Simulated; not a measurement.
**C4H12Sn (tetramethyltin): a chain of runs**

Aim: a structure relaxation (singlet C4H12Sn, B3LYP/def2-SVP), then a geometry optimisation (doublet C4H12Sn+, UB3LYP/def2-SVP), then a geometry optimisation (doublet C4H12Sn−, UB3LYP/def2-SVP), then a structure relaxation (doublet C4H11Sn, UB3LYP/def2-SVP), then a geometry optimisation (doublet CH3, UB3LYP/def2-SVP), then a geometry optimisation (doublet C3H9Sn, UB3LYP/def2-SVP) of C4H12Sn and its partners. 

The results are computed with an electronic-structure code.

## (1) The system as given

The species is C4H12Sn (17 atoms), meant as a singlet with charge 0. SMILES: `[CH3][Sn]([CH3])([CH3])[CH3]`. Geometry: relaxed at PBE0-D4/def2-TZVP. The run starts from this shape.

Bond lengths: C1–Sn2 2.148 Å, Sn2–C3 2.148 Å, Sn2–C4 2.148 Å, Sn2–C5 2.148 Å, C1–H6 1.091 Å, C1–H7 1.091 Å, C1–H8 1.091 Å, C3–H9 1.091 Å, C3–H10 1.091 Å, C3–H11 1.091 Å, C4–H12 1.091 Å, C4–H13 1.091 Å, C4–H14 1.091 Å, C5–H15 1.091 Å, C5–H16 1.091 Å, C5–H17 1.091 Å. Some angles: C1–Sn2–C3 109.5°, C1–Sn2–C4 109.5°, C1–Sn2–C5 109.5°, C3–Sn2–C4 109.5°, C3–Sn2–C5 109.5°, C4–Sn2–C5 109.5°, Sn2–C1–H6 110.4°, Sn2–C1–H7 110.4°, Sn2–C1–H8 110.4°, Sn2–C3–H9 110.4°.

## (2) A structure relaxation at B3LYP/def2-SVP (core potential, paw set gaussian, start density atoms) (run 1)

File job.yaml:

```yaml
crystal:
  periodic: [false, false, false]
  atoms:
    - {symbol: C, position_ang: [-0.450590, 0.847090, -1.921310]}
    - {symbol: Sn, position_ang: [-0.000010, -0.000030, 0.000060]}
    - {symbol: C, position_ang: [2.084150, 0.281310, 0.435320]}
    - {symbol: C, position_ang: [-0.449910, -2.099920, -0.019970]}
    - {symbol: C, position_ang: [-1.183640, 0.971530, 1.505860]}
    - {symbol: H, position_ang: [-0.231200, 1.915900, -1.926320]}
    - {symbol: H, position_ang: [0.146720, 0.366440, -2.697660]}
    - {symbol: H, position_ang: [-1.506240, 0.708250, -2.159670]}
    - {symbol: H, position_ang: [2.328700, -0.141750, 1.410880]}
    - {symbol: H, position_ang: [2.329620, 1.344380, 0.446530]}
    - {symbol: H, position_ang: [2.699990, -0.209230, -0.320080]}
    - {symbol: H, position_ang: [-0.213990, -2.548310, 0.946360]}
    - {symbol: H, position_ang: [0.134420, -2.606500, -0.789680]}
    - {symbol: H, position_ang: [-1.509250, -2.259180, -0.227230]}
    - {symbol: H, position_ang: [-2.246520, 0.832330, 1.302350]}
    - {symbol: H, position_ang: [-0.961290, 0.556140, 2.489990]}
    - {symbol: H, position_ang: [-0.970980, 2.041550, 1.524580]}
basis:
  gaussian:
    orbitals: def2-SVP
hamiltonian:
  xc: {name: B3LYP}
relax: {}
```

Launch:

```console
dft run job.yaml --threads 1 --pin off --max-ram 3480MiB --events-out events.jsonl --progress --plain --runs-dir runs
```

Output:

```text
Warning: RAYON_NUM_THREADS=1 ignored (pool sized by the plan → 1); use --threads N
The last accepted step is kept in runs//last_step.txt (removed where the run ends without a failure and the disk answers)
[... 40 lines left out ...]
Total energy: -10174.25894005 eV, -373.8971196865 hartree
[... 17 lines left out ...]
Dipole moment:     0.000108     0.000153    -0.000658 e Å
```

It took 31 s on 1 thread of Intel Xeon 6975P-C (Granite Rapids), shared host; peak memory 0.41 GiB.

Steps, from the record of the run:

```tsv
step	energy from the first frame kept (eV)	largest force (eV/Å)
1	0.0000	0.3291
2	-0.0447	0.1075
3	-0.0476	0.0135
4	-0.0477	0.0068
```

After the run. Bond lengths: C1–Sn2 2.181 Å, Sn2–C3 2.181 Å, Sn2–C4 2.181 Å, Sn2–C5 2.181 Å, C1–H6 1.101 Å, C1–H7 1.101 Å, C1–H8 1.101 Å, C3–H9 1.101 Å, C3–H10 1.101 Å, C3–H11 1.101 Å, C4–H12 1.101 Å, C4–H13 1.101 Å, C4–H14 1.101 Å, C5–H15 1.101 Å, C5–H16 1.101 Å, C5–H17 1.101 Å. Some angles: C1–Sn2–C3 109.5°, C1–Sn2–C4 109.5°, C1–Sn2–C5 109.5°, C3–Sn2–C4 109.5°, C3–Sn2–C5 109.4°, C4–Sn2–C5 109.5°, Sn2–C1–H6 110.3°, Sn2–C1–H7 110.3°, Sn2–C1–H8 110.3°, Sn2–C3–H9 110.3°.

## (3) The doublet cation: a geometry optimisation at UB3LYP/def2-SVP (core potential, paw set gaussian, start density atoms) (run 2)

File input.yaml:

```yaml
crystal:
  periodic: [false, false, false]
  atoms:
    - {symbol: C, position_ang: [-0.450590, 0.847090, -1.921310]}
    - {symbol: Sn, position_ang: [-0.000010, -0.000030, 0.000060]}
    - {symbol: C, position_ang: [2.084150, 0.281310, 0.435320]}
    - {symbol: C, position_ang: [-0.449910, -2.099920, -0.019970]}
    - {symbol: C, position_ang: [-1.183640, 0.971530, 1.505860]}
    - {symbol: H, position_ang: [-0.231200, 1.915900, -1.926320]}
    - {symbol: H, position_ang: [0.146720, 0.366440, -2.697660]}
    - {symbol: H, position_ang: [-1.506240, 0.708250, -2.159670]}
    - {symbol: H, position_ang: [2.328700, -0.141750, 1.410880]}
    - {symbol: H, position_ang: [2.329620, 1.344380, 0.446530]}
    - {symbol: H, position_ang: [2.699990, -0.209230, -0.320080]}
    - {symbol: H, position_ang: [-0.213990, -2.548310, 0.946360]}
    - {symbol: H, position_ang: [0.134420, -2.606500, -0.789680]}
    - {symbol: H, position_ang: [-1.509250, -2.259180, -0.227230]}
    - {symbol: H, position_ang: [-2.246520, 0.832330, 1.302350]}
    - {symbol: H, position_ang: [-0.961290, 0.556140, 2.489990]}
    - {symbol: H, position_ang: [-0.970980, 2.041550, 1.524580]}
basis:
  gaussian:
    orbitals: def2-SVP
total_charge: 1
magnetization:
  spin_polarized: true
  initial_magnetization: 1
hamiltonian:
  xc: {name: B3LYP}
relax: {}
```

Launch:

```console
dft run input.yaml --threads 1 --pin off --max-ram 3480MiB --events-out events.jsonl --progress --plain --runs-dir runs
```

Output, cut to the lines that bear on the results:

```text
Warning: RAYON_NUM_THREADS=1 ignored (pool sized by the plan → 1); use --threads N
[... 1 set-up line as earlier in the session ...]
[... 166 lines left out ...]
Total energy: -10165.73779052 eV, -373.5839732170 hartree
[... 17 lines left out ...]
Dipole moment:    -0.074699     0.130582    -0.312387 e Å
```

Wall time 4.3 min (1 thread of Intel Xeon 6975P-C (Granite Rapids), shared host); peak memory 0.56 GiB.

Steps, from the record of the run:

```tsv
step	energy from the first frame kept (eV)	largest force (eV/Å)
1	0.0000	1.3659
2	-0.3332	0.7123
3	-0.4574	0.3843
4	-0.5000	0.2973
5	-0.5416	0.2869
6	-0.5508	0.1274
7	-0.5525	0.0709
8	-0.5544	0.1713
9	-0.5604	0.2972
10	-0.5765	0.4369
11	-0.6091	0.6051
12	-0.6630	0.7014
13	-0.7360	0.6736
14	-0.8087	0.6154
15	-0.8292	0.7570
16	-0.8477	0.4812
17	-0.8440	0.4898
18	-0.8677	0.1037
19	-0.8696	0.0437
20	-0.8701	0.0300
21	-0.8702	0.0127
22	-0.8703	0.0061
23	-0.8704	0.0163
24	-0.8704	0.0073
```

After the run. Bond lengths: Sn2–C3 2.155 Å, Sn2–C4 2.155 Å, Sn2–C5 2.155 Å, C1–H6 1.095 Å, C1–H7 1.095 Å, C1–H8 1.095 Å, C3–H9 1.103 Å, C3–H10 1.099 Å, C3–H11 1.099 Å, C4–H12 1.103 Å, C4–H13 1.099 Å, C4–H14 1.099 Å, C5–H15 1.099 Å, C5–H16 1.103 Å, C5–H17 1.099 Å. Some angles: C3–Sn2–C4 118.8°, C3–Sn2–C5 118.8°, C4–Sn2–C5 118.8°, Sn2–C3–H9 107.0°, Sn2–C3–H10 110.4°, Sn2–C3–H11 110.4°, Sn2–C4–H12 107.0°, Sn2–C4–H13 110.4°, Sn2–C4–H14 110.4°, Sn2–C5–H15 110.4°.

## (4) The doublet anion: a geometry optimisation at UB3LYP/def2-SVP (core potential, paw set gaussian, start density atoms) (run 3)

Edit input.yaml of step 3 so:

```diff
@@ -21,10 +21,6 @@
 basis:
-  gaussian:
-    orbitals: def2-SVP
-total_charge: 1
-magnetization:
-  spin_polarized: true
-  initial_magnetization: 1
-hamiltonian:
-  xc: {name: B3LYP}
+  gaussian: {orbitals: def2-SVP}
+total_charge: -1
+magnetization: {spin_polarized: true, initial_magnetization: 1}
+hamiltonian: {xc: {name: B3LYP}}
 relax: {}
```

Launch:

```console
dft run input.yaml --threads 1 --pin off --max-ram 3480MiB --events-out events.jsonl --progress --plain --runs-dir runs
```

Output, cut to the lines that bear on the results:

```text
Warning: RAYON_NUM_THREADS=1 ignored (pool sized by the plan → 1); use --threads N
[... 1 set-up line as earlier in the session ...]
[... 171 lines left out ...]
Total energy: -10173.14487958 eV, -373.8561787194 hartree
[... 17 lines left out ...]
Dipole moment:     0.033459     0.024324    -0.034090 e Å
```

Run time: 4.1 min. Hardware: 1 thread of Intel Xeon 6975P-C (Granite Rapids), shared host; peak memory 0.66 GiB.

Steps, from the record of the run:

```tsv
step	energy from the first frame kept (eV)	largest force (eV/Å)
1	0.0000	0.6324
2	-0.2325	0.1802
3	-0.3280	0.2906
4	-0.3967	0.0846
5	-0.4884	0.4063
6	-0.7273	0.5258
7	-0.8995	0.3295
8	-1.0135	0.7024
9	-1.0400	0.9208
10	-1.0752	0.8926
11	-1.1825	0.3139
12	-1.2141	0.5475
13	-1.2446	0.3177
14	-1.2761	0.0865
15	-1.2837	0.0205
16	-1.2847	0.0951
17	-1.2855	0.0803
18	-1.2863	0.0037
19	-1.2865	0.0194
20	-1.2866	0.0331
21	-1.2867	0.0275
22	-1.2869	0.0207
23	-1.2869	0.0295
24	-1.2868	0.0389
25	-1.2869	0.0060
```

After the run. Bond lengths: C1–Sn2 2.257 Å, Sn2–C3 2.257 Å, Sn2–C4 2.409 Å, Sn2–C5 2.409 Å, C1–H6 1.104 Å, C1–H7 1.104 Å, C1–H8 1.105 Å, C3–H9 1.105 Å, C3–H10 1.104 Å, C3–H11 1.104 Å, C4–H12 1.104 Å, C4–H13 1.106 Å, C4–H14 1.104 Å, C5–H15 1.104 Å, C5–H16 1.104 Å, C5–H17 1.106 Å. Some angles: C1–Sn2–C3 97.7°, C1–Sn2–C4 93.6°, C1–Sn2–C5 93.4°, C3–Sn2–C4 93.4°, C3–Sn2–C5 93.4°, C4–Sn2–C5 169.5°, Sn2–C1–H6 110.5°, Sn2–C1–H7 110.5°, Sn2–C1–H8 111.6°, Sn2–C3–H9 111.6°.

## (5) C4H11Sn: a structure relaxation at UB3LYP/def2-SVP (core potential, paw set gaussian, start density atoms) (run 4)

File molecule.yaml:

```yaml
crystal:
  periodic: [false, false, false]
  atoms:
    - {symbol: C, position_ang: [-0.450590, 0.847090, -1.921310]}
    - {symbol: Sn, position_ang: [-0.000010, -0.000030, 0.000060]}
    - {symbol: C, position_ang: [2.084150, 0.281310, 0.435320]}
    - {symbol: C, position_ang: [-0.449910, -2.099920, -0.019970]}
    - {symbol: C, position_ang: [-1.183640, 0.971530, 1.505860]}
    - {symbol: H, position_ang: [-0.231200, 1.915900, -1.926320]}
    - {symbol: H, position_ang: [0.146720, 0.366440, -2.697660]}
    - {symbol: H, position_ang: [-1.506240, 0.708250, -2.159670]}
    - {symbol: H, position_ang: [2.328700, -0.141750, 1.410880]}
    - {symbol: H, position_ang: [2.329620, 1.344380, 0.446530]}
    - {symbol: H, position_ang: [2.699990, -0.209230, -0.320080]}
    - {symbol: H, position_ang: [-0.213990, -2.548310, 0.946360]}
    - {symbol: H, position_ang: [0.134420, -2.606500, -0.789680]}
    - {symbol: H, position_ang: [-2.246520, 0.832330, 1.302350]}
    - {symbol: H, position_ang: [-0.961290, 0.556140, 2.489990]}
    - {symbol: H, position_ang: [-0.970980, 2.041550, 1.524580]}
basis:
  gaussian:
    orbitals: def2-SVP
magnetization:
  spin_polarized: true
  initial_magnetization: 1
hamiltonian:
  xc: {name: B3LYP}
relax: {}
```

Launch:

```console
dft run molecule.yaml --threads 1 --pin off --max-ram 3480MiB --events-out events.jsonl --progress --plain --runs-dir runs
```

Output, cut to the lines that bear on the results:

```text
Warning: RAYON_NUM_THREADS=1 ignored (pool sized by the plan → 1); use --threads N
[... 1 set-up line as earlier in the session ...]
[... 59 lines left out ...]
Total energy: -10155.96788766 eV, -373.2249359093 hartree
[... 16 lines left out ...]
Dipole moment:     0.010209     0.047734     0.000405 e Å
```

Run time: 70 s. Hardware: 1 thread of Intel Xeon 6975P-C (Granite Rapids), shared host; peak memory 0.52 GiB.

Steps, from the record of the run:

```tsv
step	energy from the first frame kept (eV)	largest force (eV/Å)
1	0.0000	1.3407
2	-0.1654	2.2377
3	-0.2910	0.6781
4	-0.3201	0.1000
5	-0.3219	0.0238
6	-0.3221	0.0025
7	-0.3221	0.0052
```

After the run. Bond lengths: C1–Sn2 2.178 Å, Sn2–C3 2.183 Å, Sn2–C4 2.144 Å, Sn2–C5 2.178 Å, C1–H6 1.100 Å, C1–H7 1.100 Å, C1–H8 1.100 Å, C3–H9 1.100 Å, C3–H10 1.101 Å, C3–H11 1.100 Å, C4–H12 1.097 Å, C4–H13 1.097 Å, C5–H14 1.100 Å, C5–H15 1.100 Å, C5–H16 1.100 Å. Some angles: C1–Sn2–C3 109.2°, C1–Sn2–C4 108.9°, C1–Sn2–C5 110.7°, C3–Sn2–C4 109.9°, C3–Sn2–C5 109.2°, C4–Sn2–C5 108.9°, Sn2–C1–H6 110.2°, Sn2–C1–H7 110.1°, Sn2–C1–H8 110.3°, Sn2–C3–H9 110.2°.

## (6) CH3: a structure relaxation at UB3LYP/def2-SVP (paw set gaussian, start density atoms) (run 5)

File run.yaml:

```yaml
crystal:
  periodic: [false, false, false]
  atoms:
    - {symbol: C, position_ang: [-1.183640, 0.971530, 1.505860]}
    - {symbol: H, position_ang: [-2.246520, 0.832330, 1.302350]}
    - {symbol: H, position_ang: [-0.961290, 0.556140, 2.489990]}
    - {symbol: H, position_ang: [-0.970980, 2.041550, 1.524580]}
basis:
  gaussian:
    orbitals: def2-SVP
magnetization:
  spin_polarized: true
  initial_magnetization: 1
hamiltonian:
  xc: {name: B3LYP}
relax: {}
```

Launch:

```console
dft run run.yaml --threads 1 --pin off --max-ram 3480MiB --events-out events.jsonl --progress --plain --runs-dir runs
```

Output, cut to the lines that bear on the results:

```text
Warning: RAYON_NUM_THREADS=1 ignored (pool sized by the plan → 1); use --threads N
[... 1 set-up line as earlier in the session ...]
[... 46 lines left out ...]
Total energy: -1083.26924240 eV, -39.8094103919 hartree
[... 4 lines left out ...]
Dipole moment:     0.000032    -0.000026    -0.000040 e Å
```

It took 1.7 s on 1 thread of Intel Xeon 6975P-C (Granite Rapids), shared host; peak memory 0.1 GiB.

Step by step:

```tsv
step	energy from the first frame kept (eV)	largest force (eV/Å)
1	0.0000	1.9373
2	-0.2511	0.9463
3	-0.3149	0.5128
4	-0.3254	0.0318
5	-0.3255	0.0006
```

After the run. Bond lengths: C1–H2 1.091 Å, C1–H3 1.091 Å, C1–H4 1.091 Å. Angles: H2–C1–H3 120.0°, H2–C1–H4 120.0°, H3–C1–H4 120.0°.

## (7) C3H9Sn: a structure relaxation at UB3LYP/def2-SVP (core potential, paw set gaussian, start density atoms) (run 6)

File input.yaml:

```yaml
basis:
  gaussian: {orbitals: def2-SVP}
crystal:
  periodic: [false, false, false]
  atoms:
    - symbol: C
      position_ang: [-0.450590, 0.847090, -1.921310]
    - symbol: Sn
      position_ang: [-0.000010, -0.000030, 0.000060]
    - symbol: C
      position_ang: [2.084150, 0.281310, 0.435320]
    - symbol: C
      position_ang: [-0.449910, -2.099920, -0.019970]
    - symbol: H
      position_ang: [-0.231200, 1.915900, -1.926320]
    - symbol: H
      position_ang: [0.146720, 0.366440, -2.697660]
    - symbol: H
      position_ang: [-1.506240, 0.708250, -2.159670]
    - symbol: H
      position_ang: [2.328700, -0.141750, 1.410880]
    - symbol: H
      position_ang: [2.329620, 1.344380, 0.446530]
    - symbol: H
      position_ang: [2.699990, -0.209230, -0.320080]
    - symbol: H
      position_ang: [-0.213990, -2.548310, 0.946360]
    - symbol: H
      position_ang: [0.134420, -2.606500, -0.789680]
    - symbol: H
      position_ang: [-1.509250, -2.259180, -0.227230]
magnetization: {spin_polarized: true, initial_magnetization: 1}
hamiltonian: {xc: {name: B3LYP}}
relax: {}
```

Launch:

```console
dft run input.yaml --threads 1 --pin off --max-ram 3480MiB --events-out events.jsonl --progress --plain --runs-dir runs
```

Output, cut to the lines that bear on the results:

```text
Warning: RAYON_NUM_THREADS=1 ignored (pool sized by the plan → 1); use --threads N
[... 1 set-up line as earlier in the session ...]
[... 46 lines left out ...]
Total energy: -9088.10086287 eV, -333.9815465744 hartree
[... 13 lines left out ...]
Dipole moment:     0.033217    -0.027243    -0.042276 e Å
```

Run time: 34 s. Hardware: 1 thread of Intel Xeon 6975P-C (Granite Rapids), shared host; peak memory 0.38 GiB.

Steps, from the record of the run:

```tsv
step	energy from the first frame kept (eV)	largest force (eV/Å)
1	0.0000	0.7781
2	-0.0722	0.0882
3	-0.0752	0.0352
4	-0.0750	0.0668
5	-0.0754	0.0012
```

After the run. Bond lengths: C1–Sn2 2.205 Å, Sn2–C3 2.205 Å, Sn2–C4 2.205 Å, C1–H5 1.100 Å, C1–H6 1.102 Å, C1–H7 1.100 Å, C3–H8 1.100 Å, C3–H9 1.100 Å, C3–H10 1.102 Å, C4–H11 1.100 Å, C4–H12 1.102 Å, C4–H13 1.100 Å. Some angles: C1–Sn2–C3 107.4°, C1–Sn2–C4 107.5°, C3–Sn2–C4 107.4°, Sn2–C1–H5 110.4°, Sn2–C1–H6 108.5°, Sn2–C1–H7 110.4°, Sn2–C3–H8 110.4°, Sn2–C3–H9 110.4°, Sn2–C3–H10 108.5°, Sn2–C4–H11 110.4°.

## (8) What came out

| quantity | value |
| --- | --- |
| run 1, B3LYP/def2-SVP: total energy at the end | -373.89712 Eh |
| run 1, B3LYP/def2-SVP: dipole moment | 0.00 D |
| doublet cation: total energy at the end | -373.58397 Eh |
| doublet cation: ⟨S²⟩ | 0.753 |
| doublet anion: total energy at the end | -373.85618 Eh |
| doublet anion: ⟨S²⟩ | 0.757 |
| C4H11Sn: total energy at the end | -373.22494 Eh |
| C4H11Sn: dipole moment | 0.23 D |
| C4H11Sn: ⟨S²⟩ | 0.754 |
| CH3: total energy at the end | -39.80941 Eh |
| CH3: dipole moment | 0.00 D |
| CH3: ⟨S²⟩ | 0.754 |
| C3H9Sn: total energy at the end | -333.98155 Eh |
| C3H9Sn: dipole moment | 0.29 D |
| C3H9Sn: ⟨S²⟩ | 0.751 |
| adiabatic electron affinity (to the doublet anion, no zero-point term) | -1.114 eV |
| adiabatic ionisation energy (to the doublet cation, no zero-point term) | 8.521 eV |

**Reading.** The adiabatic electron affinity (to the doublet anion, no zero-point term) is −1.11 eV (−26 kcal/mol). A negative value puts this state of the anion above the relaxed parent: the electron is not bound at this level, and such a value depends on the basis. The adiabatic ionisation energy (to the doublet cation, no zero-point term) is 8.52 eV (197 kcal/mol). The optimisation (run 1, B3LYP/def2-SVP) took 3 steps and changed the energy by -0.048 eV. Mulliken charges (run 1, B3LYP/def2-SVP) run from -0.26 on C4 to +0.56 on Sn2; they depend strongly on the basis. The optimisation (doublet cation) took 23 steps and changed the energy by -0.870 eV.
